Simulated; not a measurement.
**LaRh3B2 (P6/mmm): equation of state**

Computed with an electronic-structure code (DFT r²SCAN, scalar-relativistic, plane waves, PAW, unless a step's input says otherwise).

**1. The structure to begin with**

The structure is hexagonal, space group P6/mmm (No. 191). Conventional cell: a = 5.486 Å, b = 5.486 Å, c = 3.139 Å, α = 90.00°, β = 90.00°, γ = 120.00°. La (site symmetry 6/mmm) has 2 La at 3.14 Å and 12 Rh at 3.16 Å and 6 B at 3.17 Å as nearest neighbours. B (site symmetry -6m2) has 6 Rh at 2.23 Å and 3 La at 3.17 Å as nearest neighbours. Rh (site symmetry mmm) has 4 B at 2.23 Å as nearest neighbours.

Structure file:

```xyz
6
Lattice="5.4861 0.0000 0.0000 -2.7431 4.7511 0.0000 0.0000 0.0000 3.1390" Properties=species:S:1:pos:R:3 pbc="T T T"
La    0.0000    0.0000    0.0000
B     0.0000    3.1674    0.0000
B     2.7431    1.5837    0.0000
Rh    2.7431    0.0000    1.5695
Rh    1.3715    2.3756    1.5695
Rh   -1.3715    2.3756    1.5695
```

This cell comes from an earlier session at r²SCAN: 13.636 Å³/atom at 0.00 GPa, on a 8×8×12 mesh.

Volume factors to run: 0.980, 1.020, 0.960, 1.040.

**2. Volume × 0.980**

Contents of input.yaml:

```yaml
crystal:
  lattice:
    - [5.449291534, 0.0, 0.0]
    - [-2.724645767, 4.7192249011, 0.0]
    - [0.0, 0.0, 3.1179225289]
  atoms:
    - { symbol: La, position: [0.0, 0.0, 0.0] }
    - { symbol: B, position: [0.3333333333, 0.6666666667, 0.0] }
    - { symbol: B, position: [0.6666666667, 0.3333333333, 0.0] }
    - { symbol: Rh, position: [0.5, 0.0, 0.5] }
    - { symbol: Rh, position: [0.5, 0.5, 0.5] }
    - { symbol: Rh, position: [0.0, 0.5, 0.5] }
basis:
  ecutwfc: 500
  ecutrho_ratio: 4
kpoints:
  mp_grid: { grid: [8, 8, 12] }
hamiltonian:
  xc: r2scan
scf:
  occupations: { method: gaussian, width: 0.05 }
output:
  forces: true
  stress: true
  eigenvalues: true
relax:
  f_tol: 0.01
  max_steps: 40
  cell: { stress_tol: 0.1, fix: [volume] }
```

Started as:

```sh
> dft run input.yaml --threads 4 --pin off --max-ram 10240MiB --backend cpu --events-out ev --progress --plain --runs-dir out
```

**Question.** How long does this run take on 4 threads of Intel Xeon Platinum 8259CL at 2.50GHz (Skylake/Cascade Lake), shared host, and how much memory does it need?

About 28 s, with a peak of 0.82 GiB.
